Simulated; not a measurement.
## C2H6GeSi, SMILES C#C[SiH2][GeH3]: a rigid torsion scan

Run with an electronic-structure code, Python API.

`torsion_c2h6gesi.py`:
```python
# -*- coding: utf-8 -*-
"""Rigid torsion scan of C2H6GeSi."""

from dataclasses import dataclass

import dft
from ase import Atoms


@dataclass(frozen=True)
class Options:
    basis: str = "def2-SVP"
    functional: str = "r2scan0"
    force_tol: float = 0.02


cfg = Options()

atoms = Atoms(["C", "C", "Si", "Ge", "H", "H", "H", "H", "H", "H"], positions=[
    (2.7314, -0.3724, 0.3295),
    (1.6182, 0.1288, -0.0233),
    (-0.01, 0.8234, -0.5476),
    (-1.6057, -0.5167, 0.2562),
    (3.6167, -0.738, 0.5987),
    (-0.1266, 2.1918, 0.0181),
    (-0.0134, 0.8808, -1.9976),
    (-1.4785, -1.9377, -0.3289),
    (-1.6039, -0.571, 1.8491),
    (-3.0451, 0.0598, -0.1512),
])

# relax first, so that the scan starts from a minimum
first = (
    dft.Crystal.molecule_from_ase(atoms).calculation()
    .basis(gaussian=cfg.basis)
    .functional(cfg.functional)
    .relax(force_tolerance=cfg.force_tol, max_steps=80)
)
atoms.positions = first.run(threads=1).report["positions_ang"]

start = atoms.get_dihedral(1, 2, 3, 7)
energies = {}
for turn in range(0, 121, 15):
    turned = atoms.copy()
    turned.set_dihedral(1, 2, 3, 7, start + turn, indices=[3, 7, 8, 9])
    job = dft.Crystal.molecule_from_ase(turned).calculation()
    job = job.basis(gaussian=cfg.basis)
    job = job.functional(cfg.functional)
    energies[round((start + turn) % 360)] = job.run(threads=1).report["free_energy_ev"]
floor = min(energies.values())
print("dihedral C1-Si2-Ge3-H7 (deg)   E - E(min) (kJ/mol)")
for angle, e in sorted(energies.items()):
    print(f"{angle:8d} {96.485332 * (e - floor):14.3f}  " + "#" * int(30 * (e - floor) / max(max(energies.values()) - floor, 1e-9)))
```

```console
$ python torsion_c2h6gesi.py
dihedral C1-Si2-Ge3-H7 (deg)   E - E(min) (kJ/mol)
       0          4.001  ##############################
      15          3.394  #########################
      30          1.970  ##############
      45          0.571  ####
      60          0.013
     300          0.000
     315          0.600  ####
     330          2.018  ###############
     345          3.430  #########################
```

The scan is rigid and the energies are electronic, in a modest basis. With rigid groups the curve can differ much from the relaxed path, the start wasn't checked as a minimum of this torsion, and equivalent turns needn't return to the same energy. Timing: 2 min on 1 thread of Arm Neoverse V1, with other jobs on the host, peak memory 0.34 GiB.
